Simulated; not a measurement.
# CH5FO2Si: the cost of one run

Computed with an electronic-structure code. Level: RKS r2SCAN-D4/def2-SVP.

### Step 1. The system as given

SMILES `O[SiH2]OCF`, 10 atoms, charge 0, spin multiplicity 1.

Atoms are counted from 1 here; the program's logs count them from 0.

Bond lengths: O1–Si2 1.671 Å, O1–H6 0.973 Å, Si2–O3 1.694 Å, Si2–H7 1.499 Å, Si2–H8 1.497 Å, O3–C4 1.383 Å, C4–F5 1.385 Å, C4–H9 1.119 Å, C4–H10 1.113 Å. Angles: Si2–O1–H6 115.8°, O1–Si2–O3 110.9°, O1–Si2–H7 110.9°, O1–Si2–H8 105.7°, O3–Si2–H7 106.4°, O3–Si2–H8 108.8°, H7–Si2–H8 114.2°, Si2–O3–C4 124.4°, O3–C4–F5 110.6°, O3–C4–H9 112.3°, O3–C4–H10 108.4°, F5–C4–H9 107.1°, F5–C4–H10 108.2°, H9–C4–H10 110.2°.

Coordinates:

```mol
CH5FO2Si
  3D, bonds by distance, orders not assigned

 10  9  0  0  0  0  0  0  0  0999 V2000
   -2.2632   -0.0195    0.4745 O   0  0
   -0.8461    0.7012   -0.0394 Si  0  0
    0.5035   -0.0964    0.6031 O   0  0
    1.4476   -0.7669   -0.1526 C   0  0
    2.3159    0.1281   -0.7542 F   0  0
   -2.4997    0.1284    1.4068 H   0  0
   -0.7645    2.1204    0.4363 H   0  0
   -0.8332    0.5503   -1.5288 H   0  0
    0.9837   -1.3750   -0.9688 H   0  0
    2.0392   -1.4216    0.5261 H   0  0
  1  2  8  0
  1  6  8  0
  2  3  8  0
  2  7  8  0
  2  8  8  0
  3  4  8  0
  4  5  8  0
  4  9  8  0
  4 10  8  0
M  END
```

This geometry comes from a loose relaxation at PBE in a small basis, which is not shown.

### Step 3. The grid

The axes are (1) dihedral O1–Si2–O3–C4: 9 values from −180 to 140 °, periodic; (2) dihedral Si2–O3–C4–F5: 9 values from −180 to 140 °, periodic.

Nothing else is relaxed (all other coordinates rigid). Energies count from the relaxed molecule at the same level. Points are written as (first, second).

(The set-up runs are not shown.)

### Step 4. Grid point (140°, 20°)

input.yaml

```yaml
crystal:
  periodic: [false, false, false]
  atoms:
    - { symbol: O, position_ang: [-1.921676, -0.175282, -0.055266] }
    - { symbol: Si, position_ang: [-0.715687, 0.965551, -0.038547] }
    - { symbol: O, position_ang: [0.731434, 0.315193, 0.513638] }
    - { symbol: C, position_ang: [1.969726, 0.604723, -0.014858] }
    - { symbol: F, position_ang: [1.93055, 1.786777, -0.721069] }
    - { symbol: H, position_ang: [-2.248093, -0.48253, 0.798428] }
    - { symbol: H, position_ang: [-0.976754, 2.060787, 0.931287] }
    - { symbol: H, position_ang: [-0.605949, 1.447396, -1.433049] }
    - { symbol: H, position_ang: [2.306166, -0.182223, -0.718044] }
    - { symbol: H, position_ang: [2.687206, 0.722859, 0.815312] }
basis:
  gaussian: { orbitals: def2-SVP }
hamiltonian:
  xc: r2scan
  dispersion: d4
output:
  forces: true
```

Started as:

```bash
$ dft run input.yaml --threads 1 --pin off --max-ram 2560MiB --backend cpu --events-out ev --progress --plain --runs-dir out
```

Q: Estimate wall time and peak memory on 1 thread of Arm Neoverse V1, shared host.

About 5.8 s, with a peak of 0.14 GiB.
